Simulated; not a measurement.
**TiAl: a closer look at a trial structure**

The task, for TiAl: get its elastic tensor and repeat the electronic structure at other levels of theory.

Computed with an electronic-structure code (DFT PBE, scalar-relativistic, plane waves, PAW, unless a step names another level, unless a step's input says otherwise).

1 further run of the same task is left out (it didn't finish).

**1. The starting structure**

It takes space group P4/mmm (No. 123, tetragonal). Conventional cell: a = 2.822 Å, b = 2.822 Å, c = 4.075 Å, α = 90.00°, β = 90.00°, γ = 90.00°. Ti (site symmetry 4/mmm) is surrounded by 4 Ti at 2.82 Å and 8 Al at 2.85 Å. Al (site symmetry 4/mmm) has 4 Al at 2.82 Å and 8 Ti at 2.85 Å as nearest neighbours.

Structure file:

```cif
data_structure
_symmetry_space_group_name_H-M 'P4/mmm'
_symmetry_Int_Tables_number 123
_cell_length_a 2.8223
_cell_length_b 2.8223
_cell_length_c 4.0749
_cell_angle_alpha 90.000
_cell_angle_beta 90.000
_cell_angle_gamma 90.000
_cell_volume 32.46
loop_
_atom_site_label
_atom_site_type_symbol
_atom_site_symmetry_multiplicity
_atom_site_Wyckoff_symbol
_atom_site_fract_x
_atom_site_fract_y
_atom_site_fract_z
_atom_site_occupancy
Ti1 Ti 1 d 0.50000 0.50000 0.50000 1
Al1 Al 1 a 0.00000 0.00000 0.00000 1
```

The cell was relaxed beforehand at this level, from a distorted copy of a database structure. At a tolerance of 0.05 Å it has space group P4/mmm (No. 123); it has 16.23 Å³/atom, an uncorrected energy of -0.40 eV/atom over the elements and, on its mesh, gap none (metal).

**2. Elastic constants, atoms relaxed**

The input, input.yaml:

```yaml
crystal:
  lattice:
    - [2.8253521409, 0.0, 0.0]
    - [0.0, 2.8253521409, 0.0]
    - [0.0, 0.0, 4.0764215337]
  atoms:
    - { symbol: Ti, position: [0.5, 0.5, 0.5] }
    - { symbol: Al, position: [0.0, 0.0, 0.0] }
basis:
  ecutwfc: 420
kpoints:
  mp_grid: { grid: [20, 20, 14] }
hamiltonian:
  xc: pbe
scf:
  occupations: { method: fermi_dirac, width: 0.15 }
output:
  forces: true
  stress: true
  eigenvalues: true
elastic:
  mode: relaxed_ion
  amplitude: 0.005
```

Run with:

```
> dft run input.yaml --threads 1 --pin off --max-ram 2560MiB --backend cpu --events-out ev --progress --plain --runs-dir out
```

The program printed:

```text
Warning: RAYON_NUM_THREADS=1 ignored (pool sized by the plan → 1); use --threads N
band count auto-derived: 13 (N_el = 15.0; filled up to band 8; 12 by the electrons, moments and atoms)
Engine: dft, x86_64-unknown-linux-gnu
Pseudopotentials: kind: paw
Pseudopotential: Ti, paw, valence charge 12, recommended cutoff 420 eV (normal), Ti.paw
Pseudopotential: Al, paw, valence charge 3, recommended cutoff 420 eV (normal), Al.paw
Functional definition: PBE
  parameter kappa = 0.804
  parameter beta = 0.06672455060314922
  exchange = pbe_x(kappa = kappa, mu = beta*pi^2/3)
  correlation = pbe_c(beta = beta)
Crystal: 2 atoms, lattice volume = 32.541 Å³
Basis set: ecut = 420 eV, 649 PW (Γ), exchange–correlation on 40×40×60 points (8 copies of the dense FFT grid, shifted against one another)
Bands: 13, of which v1, the nominal top of the filled ones, is band 8 counted from 1 (7 counted from 0)
Symmetry: 16 space group operations
Space group: P4/mmm (ITA 123), of the structure as read, at distance tolerance 3.2e-5 Å
k-points: 528 of 5600
Non-local potential: Ti, projectors of the file, l = 0: 3, l = 1: 2, l = 2: 3, l = 3: 1
Non-local potential: Al, projectors of the file, l = 0: 2, l = 1: 2, l = 2: 1
PAW form: soft (Blöchl's): semilocal exchange-correlation on the pseudo side does not see the compensation charge
PAW one-centre angular grid: Ti, 590 points (default); XC on 64 Gauss nodes
PAW one-centre angular grid: Al, 110 points (default); XC on 64 Gauss nodes
Initial density: superposition of atomic densities (neutral atoms: chi_scale 0, normalization atom), corrected by the library's trained network
Initial wavefunctions: pseudopotential atomic-orbital guess
Functional: x = pbe(κ = 0.804, μ = 0.2195149727645171), c = pbe(β = 0.06672455060314922)
SCF iter   1: F=—  HF=-3038.047128 eV  |F-HF|=—  |Δ(HF+E_count)|=         —  Δρ=2.87e-3  dr2=2.37e-3  ethr=1.77e-3  ⟨swp⟩=5.0  Hψ=33400  notcnv=0
preconditioner: auto → none  [metal: Δε(μ)=0.006 eV  Ē_g=5.994 eV  σ=0.150 eV  W_gap=0.01  n_scr=6 (ndim 8)  ℏωp=17.2 eV  f_vac=0.000  D(μ)=1.78/eV (n_scr^D=20)  sad-step TF]
SCF iter   2: F=—  HF=-3038.046917 eV  |F-HF|=—  |Δ(HF+E_count)|=   2.11e-4  Δρ=1.81e-3  dr2=1.18e-3  ethr=1.58e-5  ⟨swp⟩=1.0  Hψ=11103  notcnv=0
SCF iter   3: F=—  HF=-3038.046840 eV  |F-HF|=—  |Δ(HF+E_count)|=   7.68e-5  Δρ=2.02e-4  dr2=2.81e-5  ethr=7.88e-6  ⟨swp⟩=1.4  Hψ=7232  notcnv=0
SCF iter   4: F=—  HF=-3038.046872 eV  |F-HF|=—  |Δ(HF+E_count)|=   3.18e-5  Δρ=9.11e-5  dr2=4.07e-6  ethr=1.87e-7  ⟨swp⟩=2.0  Hψ=8538  notcnv=0
SCF iter   5: F=—  HF=-3038.046872 eV  |F-HF|=—  |Δ(HF+E_count)|=   2.00e-7  Δρ=2.12e-5  dr2=2.07e-7  ethr=2.71e-8  ⟨swp⟩=2.3  Hψ=8571  notcnv=0
SCF iter   6: F=—  HF=-3038.046872 eV  |F-HF|=—  |Δ(HF+E_count)|=   5.40e-7  Δρ=3.22e-6  dr2=3.08e-9  ethr=1.38e-9  ⟨swp⟩=1.8  Hψ=8141  notcnv=0
SCF iter   7: F=—  HF=-3038.046872 eV  |F-HF|=—  |Δ(HF+E_count)|=  3.41e-11  Δρ=3.11e-7  dr2=2.59e-11  ethr=2.06e-11  ⟨swp⟩=2.3  Hψ=9570  notcnv=0
SCF iter   8: F=—  HF=-3038.046872 eV  |F-HF|=—  |Δ(HF+E_count)|=  7.28e-12  Δρ=2.77e-8  dr2=2.23e-13  ethr=1.73e-13 (applied; sched 1.00e-12)  ⟨swp⟩=2.5  Hψ=10622  notcnv=0
SCF iter   9: F=-3038.046872 eV  HF=-3038.046872 eV  |F-HF|=1.82e-12  |Δ(HF+E_count)|=  9.09e-13  Δρ=4.72e-9  dr2=5.76e-15  ethr=1.00e-12  ⟨swp⟩=3.5  Hψ=17812  notcnv=0
the search or the solves at the SCF's close seem to have found levels that the self-consistency loop had missed (the run counts 1). By its estimate they hold under 1e-12 electrons; where the run keeps them, the occupations were computed again with them
SCF 1 converged in 9 iterations: F = -3038.046872 eV  dr2 = 5.76e-15
Crystal: 2 atoms, lattice volume = 32.215 Å³
Symmetry: 8 space group operations
k-points: 968 of 5600
Initial density: handed on by an earlier stage of this run
Initial wavefunctions: those handed on with the density
iter 1 solved again at ethr=3.38e-6 eV; its pass at ethr=3.10e-3 eV (dr2=5.07e-4 eV) is discarded
[... 1 line left out ...]
preconditioner: auto → none  [metal: Δε(μ)=0.002 eV  Ē_g=6.058 eV  σ=0.150 eV  W_gap=0.00  n_scr=6 (ndim 8)  ℏωp=17.3 eV  f_vac=0.000  D(μ)=1.77/eV (n_scr^D=16)]
[... 7 lines left out ...]
SCF 2 converged in 8 iterations: F = -3038.044824 eV  dr2 = 1.68e-14
Crystal: 2 atoms, lattice volume = 32.866 Å³
Basis set: ecut = 420 eV, 673 PW (Γ), exchange–correlation on 40×40×60 points (8 copies of the dense FFT grid, shifted against one another)
[... 2 lines left out ...]
preconditioner: auto → none  [metal: Δε(μ)=0.004 eV  Ē_g=5.956 eV  σ=0.150 eV  W_gap=0.01  n_scr=6 (ndim 8)  ℏωp=17.1 eV  f_vac=0.000  D(μ)=1.80/eV (n_scr^D=20)]
[... 6 lines left out ...]
SCF 3 converged in 7 iterations: F = -3038.044932 eV  dr2 = 3.34e-15
Crystal: 2 atoms, lattice volume = 32.703 Å³
[... 1 line left out ...]
preconditioner: auto → none  [metal: Δε(μ)=0.002 eV  Ē_g=5.979 eV  σ=0.150 eV  W_gap=0.00  n_scr=6 (ndim 8)  ℏωp=17.2 eV  f_vac=0.000  D(μ)=1.79/eV (n_scr^D=20)]
[... 4 lines left out ...]
SCF 4 converged in 5 iterations: F = -3038.046382 eV  dr2 = 5.35e-14
Crystal: 2 atoms, lattice volume = 32.378 Å³
[... 1 line left out ...]
preconditioner: auto → none  [metal: Δε(μ)=0.002 eV  Ē_g=6.031 eV  σ=0.150 eV  W_gap=0.00  n_scr=6 (ndim 8)  ℏωp=17.3 eV  f_vac=0.000  D(μ)=1.78/eV (n_scr^D=16)]
[... 3 lines left out ...]
SCF 5 converged in 4 iterations: F = -3038.046364 eV  dr2 = 5.04e-14
[... 2 lines left out ...]
preconditioner: auto → none  [metal: Δε(μ)=0.003 eV  Ē_g=6.057 eV  σ=0.150 eV  W_gap=0.00  n_scr=6 (ndim 8)  ℏωp=17.3 eV  f_vac=0.000  D(μ)=1.77/eV (n_scr^D=20)]
[... 6 lines left out ...]
SCF 6 converged in 7 iterations: F = -3038.045179 eV  dr2 = 3.05e-14
[... 2 lines left out ...]
preconditioner: auto → none  [metal: Δε(μ)=0.007 eV  Ē_g=5.955 eV  σ=0.150 eV  W_gap=0.01  n_scr=6 (ndim 8)  ℏωp=17.1 eV  f_vac=0.000  D(μ)=1.80/eV (n_scr^D=20)]
[... 5 lines left out ...]
SCF 7 converged in 6 iterations: F = -3038.045188 eV  dr2 = 3.95e-14
[... 1 line left out ...]
preconditioner: auto → none  [metal: Δε(μ)=0.009 eV  Ē_g=5.980 eV  σ=0.150 eV  W_gap=0.01  n_scr=6 (ndim 8)  ℏωp=17.2 eV  f_vac=0.000  D(μ)=1.79/eV (n_scr^D=20)]
[... 4 lines left out ...]
SCF 8 converged in 5 iterations: F = -3038.046447 eV  dr2 = 8.83e-15
[... 1 line left out ...]
preconditioner: auto → none  [metal: Δε(μ)=0.015 eV  Ē_g=6.030 eV  σ=0.150 eV  W_gap=0.03  n_scr=6 (ndim 8)  ℏωp=17.3 eV  f_vac=0.000  D(μ)=1.78/eV (n_scr^D=20)]
[... 3 lines left out ...]
SCF 9 converged in 4 iterations: F = -3038.046451 eV  dr2 = 2.28e-14
Crystal: 2 atoms, lattice volume = 32.540 Å³
Basis set: ecut = 420 eV, 661 PW (Γ), exchange–correlation on 40×40×60 points (8 copies of the dense FFT grid, shifted against one another)
Symmetry: 4 space group operations
k-points: 1562 of 5600
[... 2 lines left out ...]
preconditioner: auto → none  [metal: Δε(μ)=0.002 eV  Ē_g=6.005 eV  σ=0.150 eV  W_gap=0.00  n_scr=6 (ndim 8)  ℏωp=17.2 eV  f_vac=0.000  D(μ)=1.78/eV (n_scr^D=20)]
[... 6 lines left out ...]
SCF 10 converged in 7 iterations: F = -3038.045754 eV  dr2 = 4.28e-14
[... 2 lines left out ...]
preconditioner: auto → none  [metal: Δε(μ)=0.004 eV  Ē_g=6.005 eV  σ=0.150 eV  W_gap=0.01  n_scr=6 (ndim 8)  ℏωp=17.2 eV  f_vac=0.000  D(μ)=1.78/eV (n_scr^D=20)]
[... 5 lines left out ...]
SCF 11 converged in 6 iterations: F = -3038.045754 eV  dr2 = 2.42e-14
[... 1 line left out ...]
preconditioner: auto → none  [metal: Δε(μ)=0.003 eV  Ē_g=6.005 eV  σ=0.150 eV  W_gap=0.00  n_scr=6 (ndim 8)  ℏωp=17.2 eV  f_vac=0.000  D(μ)=1.78/eV (n_scr^D=20)]
[... 4 lines left out ...]
SCF 12 converged in 5 iterations: F = -3038.046591 eV  dr2 = 1.34e-14
[... 5 lines left out ...]
SCF 13 converged in 5 iterations: F = -3038.046591 eV  dr2 = 1.84e-14
k-points: 888 of 5600
[... 2 lines left out ...]
preconditioner: auto → none  [metal: Δε(μ)=0.002 eV  Ē_g=6.006 eV  σ=0.150 eV  W_gap=0.00  n_scr=6 (ndim 8)  ℏωp=17.2 eV  f_vac=0.000  D(μ)=1.78/eV (n_scr^D=18)]
[... 7 lines left out ...]
SCF 14 converged in 8 iterations: F = -3038.046468 eV  dr2 = 6.55e-15
[... 2 lines left out ...]
preconditioner: auto → none  [metal: Δε(μ)=0.005 eV  Ē_g=6.005 eV  σ=0.150 eV  W_gap=0.01  n_scr=6 (ndim 8)  ℏωp=17.2 eV  f_vac=0.000  D(μ)=1.78/eV (n_scr^D=18)]
[... 5 lines left out ...]
SCF 15 converged in 6 iterations: F = -3038.046468 eV  dr2 = 3.15e-14
SCF iter   1: F=—  HF=-3038.046768 eV  |F-HF|=—  |Δ(HF+E_count)|=         —  Δρ=5.33e-5  dr2=1.91e-8  ethr=1.00e-12  ⟨swp⟩=8.5  Hψ=76663  notcnv=0
preconditioner: auto → none  [metal: Δε(μ)=0.000 eV  Ē_g=6.005 eV  σ=0.150 eV  W_gap=0.00  n_scr=6 (ndim 8)  ℏωp=17.2 eV  f_vac=0.000  D(μ)=1.78/eV (n_scr^D=18)]
SCF iter   2: F=—  HF=-3038.046770 eV  |F-HF|=—  |Δ(HF+E_count)|=   1.48e-6  Δρ=2.66e-5  dr2=4.75e-9  ethr=1.00e-12  ⟨swp⟩=2.0  Hψ=25225  notcnv=0
SCF iter   3: F=—  HF=-3038.046770 eV  |F-HF|=—  |Δ(HF+E_count)|=   4.93e-7  Δρ=1.51e-7  dr2=5.27e-12  ethr=1.00e-12  ⟨swp⟩=2.0  Hψ=19019  notcnv=0
SCF iter   4: F=—  HF=-3038.046770 eV  |F-HF|=—  |Δ(HF+E_count)|=  6.37e-12  Δρ=4.37e-8  dr2=7.47e-13  ethr=1.00e-12  ⟨swp⟩=4.5  Hψ=36578  notcnv=0
SCF iter   5: F=-3038.046770 eV  HF=-3038.046770 eV  |F-HF|=4.55e-13  |Δ(HF+E_count)|=  4.55e-13  Δρ=1.30e-8  dr2=7.42e-14  ethr=1.00e-12  ⟨swp⟩=2.0  Hψ=36734  notcnv=0
SCF 16 converged in 5 iterations: F = -3038.046770 eV  dr2 = 7.42e-14
SCF iter   1: F=—  HF=-3038.046768 eV  |F-HF|=—  |Δ(HF+E_count)|=         —  Δρ=5.33e-5  dr2=1.91e-8  ethr=1.00e-12  ⟨swp⟩=8.8  Hψ=79258  notcnv=0
SCF iter   2: F=—  HF=-3038.046770 eV  |F-HF|=—  |Δ(HF+E_count)|=   1.48e-6  Δρ=2.66e-5  dr2=4.75e-9  ethr=1.00e-12  ⟨swp⟩=2.0  Hψ=25278  notcnv=0
SCF iter   3: F=—  HF=-3038.046770 eV  |F-HF|=—  |Δ(HF+E_count)|=   4.93e-7  Δρ=1.50e-7  dr2=5.18e-12  ethr=1.00e-12  ⟨swp⟩=2.0  Hψ=19019  notcnv=0
SCF iter   4: F=—  HF=-3038.046770 eV  |F-HF|=—  |Δ(HF+E_count)|=  4.55e-12  Δρ=4.35e-8  dr2=7.45e-13  ethr=1.00e-12  ⟨swp⟩=4.5  Hψ=36561  notcnv=0
SCF iter   5: F=-3038.046770 eV  HF=-3038.046770 eV  |F-HF|=4.55e-13  |Δ(HF+E_count)|=  4.55e-13  Δρ=1.23e-8  dr2=6.35e-14  ethr=1.00e-12  ⟨swp⟩=2.0  Hψ=36701  notcnv=0
SCF 17 converged in 5 iterations: F = -3038.046770 eV  dr2 = 6.35e-14
SCF converged after 9 iterations
Free energy (F): -3038.046872 eV
Harris-Foulkes:  -3038.046872 eV  (|F-HF|=1.82e-12)
Internal energy: -3037.915541 eV  (E = F + TS)
E sigma→0 (E₀):  -3037.981206 eV
Entropy (-TS):   -0.131331 eV (-65.665 meV/atom)
Fermi energy:    10.974951 eV
--- Per-component energies (eV) ---
  E_band       = -165.199311
  E_kinetic    = 296.406012
  E_local      = -1078.779304  (includes V_loc(G=0)·N_el)
  E_nonlocal   = 19.138150
  E_hartree    = 462.431293
  E_xc         = -137.695171
  E_vxc        = -151.555244  (∫ρ·V_xc dr)
  E_paw        = -1515.546313  (= ΣΔE_a)
  E_vpaw       = -175.271640  (= ΣTr[D̂ρ^β])
  E_aug_tail   = 0.000126  (compensation charges beyond the density's cutoff)
  E_ewald      = -1083.870335
  E_smearing   = -0.131331  (= −TS)
  E_closure    = 0.000000  (closes the sum)
  Σ components = -3038.046872   (vs F -3038.046872, Δ=0.00e0)
--- Forces (eV/Å), atoms counted from 1 ---
  atom   1  Ti     0.00000000     0.00000000     0.00000000
  atom   2  Al    -0.00000000     0.00000000     0.00000000
  max |Σ_I F_I| component: 4.69e-29 eV/Å
--- Stress (GPa, compression-positive) ---
        0.003178       0.000000       0.000000
        0.000000       0.003178       0.000000
        0.000000       0.000000      -0.003011
  P = ⅓ Tr σ = 0.0011 GPa (0.011 kbar)
--- Band table (eV; the first three rows and the last of 528) ---
  k-point 0: bands = ["-45.6562", "-22.0462", "-21.6282", "-21.6282", "1.9216", "9.0814", "10.0950", "10.5640", "13.1045", "13.1045", "14.2326", "17.0807", "19.3014"]
  k-point 1: bands = ["-45.6561", "-22.0470", "-21.6282", "-21.6282", "1.9683", "8.8485", "10.1028", "10.6893", "13.0852", "13.0852", "14.2332", "17.2380", "19.3776"]
  k-point 2: bands = ["-45.6560", "-22.0494", "-21.6281", "-21.6281", "2.1063", "8.3128", "10.1251", "10.9273", "13.0324", "13.0324", "14.2351", "17.6764", "19.5998"]
  k-point 527: bands = ["-45.5422", "-22.0329", "-22.0329", "-21.9460", "8.4340", "8.6972", "8.6972", "12.6854", "13.0756", "13.6510", "15.0913", "15.0913", "15.1245"]
--- Elastic constants: 4 strain directions × 4 members + reference (group order 16) ---
  dense FFT box of the reference and of every strained cell: 20×20×30
  strains applied: 11, 33, 23, 12; error gains: componentwise 1.00 (the most a stress slope's error grows in a printed constant), spectral 1.41 (1 for all six strains in a standard setting)
  C = ∂σ_k/∂η_j (tension-positive GPa; Voigt order 11 22 33 23 13 12):
       196.174     56.351     84.899      0.000      0.000     -0.000
        56.351    196.174     84.899      0.000      0.000     -0.000
        84.897     84.897    166.303      0.000      0.000     -0.000
         0.000      0.000      0.000    109.948      0.000      0.000
         0.000      0.000      0.000      0.000    109.948      0.000
        -0.000      0.000      0.000      0.000      0.000     39.597
  reference stress σ⁰ (GPa):     -0.003     -0.003      0.003     -0.000     -0.000     -0.000
  C* (energy form; C + prestress term) asymmetry max|C*_kj − C*_jk| = 3.913e-3 GPa — a small one proves nothing (zero by symmetry where the batch's group is 432, −43m or m−3m); a large one is finite-difference/SCF noise where every solve meets its electron count
  moduli (Voigt/Reuss/Hill, GPa): K = 112.33/112.33/112.33   G = 74.07/60.84/67.45   E = 168.61   ν = 0.250
  mechanically stable: yes (min eigenvalue of sym C = 39.60 GPa)
  strain η (Voigt 11):  stress-route row diagonal C_11 = 196.17 GPa, energy-path curvature d²(F+E_count+ΔE)/dδ²/Ω₀ = 196.17 GPa
    cells at ±δ against ±2δ: C11 196.20 and 196.28 GPa, apart by 0.04 % of the column's largest entry
         δ    σ_11 (GPa)             F (eV)   n_scf  n_hpsi   n_pw
    -1.000e-2      -2.0385       -3038.0448243       8  224797    653   relax 0 steps, max|allowed force component| 3.20e-30 eV/Å
    -5.000e-3      -1.0024       -3038.0463637       4  173049    653   relax 0 steps, max|allowed force component| 0.00e0 eV/Å
     5.000e-3       0.9596       -3038.0463816       5  204182    673   relax 0 steps, max|allowed force component| 6.36e-30 eV/Å
     1.000e-2       1.8871       -3038.0449320       7  199939    673   relax 0 steps, max|allowed force component| 6.31e-30 eV/Å
  strain η (Voigt 33):  stress-route row diagonal C_33 = 166.30 GPa, energy-path curvature d²(F+E_count+ΔE)/dδ²/Ω₀ = 166.29 GPa
    cells at ±δ against ±2δ: C33 166.26 and 166.11 GPa, apart by 0.09 % of the column's largest entry
         δ    σ_33 (GPa)             F (eV)   n_scf  n_hpsi   n_pw
    -1.000e-2      -1.6768       -3038.0451786       7  114094    653   relax 0 steps, max|allowed force component| 9.50e-30 eV/Å
    -5.000e-3      -0.8329       -3038.0464507       4   96960    653   relax 0 steps, max|allowed force component| 1.98e-28 eV/Å
     5.000e-3       0.8296       -3038.0464468       5  118652    673   relax 0 steps, max|allowed force component| 9.48e-30 eV/Å
     1.000e-2       1.6455       -3038.0451884       6  101712    673   relax 0 steps, max|allowed force component| 3.13e-30 eV/Å
  strain η (Voigt 23):  stress-route row diagonal C_44 = 109.95 GPa, energy-path curvature d²(F+E_count+ΔE)/dδ²/Ω₀ = 109.95 GPa
    cells at ±δ against ±2δ: C44 109.94 and 109.93 GPa, apart by 0.01 % of the column's largest entry
         δ    σ_23 (GPa)             F (eV)   n_scf  n_hpsi   n_pw
    -1.000e-2      -1.0993       -3038.0457543       7  329714    661   relax 0 steps, max|allowed force component| 1.27e-29 eV/Å
    -5.000e-3      -0.5497       -3038.0465915       5  346269    661   relax 0 steps, max|allowed force component| 0.00e0 eV/Å
     5.000e-3       0.5497       -3038.0465915       5  343163    661   relax 0 steps, max|allowed force component| 0.00e0 eV/Å
     1.000e-2       1.0993       -3038.0457543       6  300642    661   relax 0 steps, max|allowed force component| 1.88e-28 eV/Å
  strain η (Voigt 12):  stress-route row diagonal C_66 = 39.60 GPa, energy-path curvature d²(F+E_count+ΔE)/dδ²/Ω₀ = 39.61 GPa
    cells at ±δ against ±2δ: C66 39.59 and 39.57 GPa, apart by 0.05 % of the column's largest entry
         δ    σ_12 (GPa)             F (eV)   n_scf  n_hpsi   n_pw
    -1.000e-2      -0.3957       -3038.0464684       8  201713    661   relax 0 steps, max|allowed force component| 1.02e-28 eV/Å
    -5.000e-3      -0.1980       -3038.0467700       5  209813    661   relax 0 steps, max|allowed force component| 5.05e-29 eV/Å
     5.000e-3       0.1980       -3038.0467700       5  207195    661   relax 0 steps, max|allowed force component| 2.52e-29 eV/Å
     1.000e-2       0.3957       -3038.0464684       6  163940    661   relax 0 steps, max|allowed force component| 7.63e-29 eV/Å
```

Run time: 4.3 min. Hardware: 1 thread of Intel Xeon Platinum 8488C (Sapphire Rapids), shared host; peak memory 0.95 GiB.

Derived from the tensor and the density, 3.820 g/cm³, with v_l = √((B+4G/3)/ρ), v_t = √(G/ρ), v_m = [(2/v_t³+1/v_l³)/3]^(−1/3) and Θ = (ħ/k_B)·v_m·(6π²n/V)^(1/3):

| quantity | value |
| --- | --- |
| bulk modulus B | 112.3 GPa |
| shear modulus G | 67.5 GPa |
| B/G | 1.67 |
| universal anisotropy index | 1.09 |
| sound speeds v_l, v_t | 7277, 4202 m/s |
| Debye temperature Θ | 548 K |

Young's modulus by Cartesian direction:

```
direction  E (GPa)
(1, 0, 0)      152
(0, 1, 0)      152
(0, 0, 1)      109
(1, 1, 0)      107
(1, 0, 1)      214
(0, 1, 1)      214
(1, 1, 1)      172
```

(Continued in part 2 of 2.)
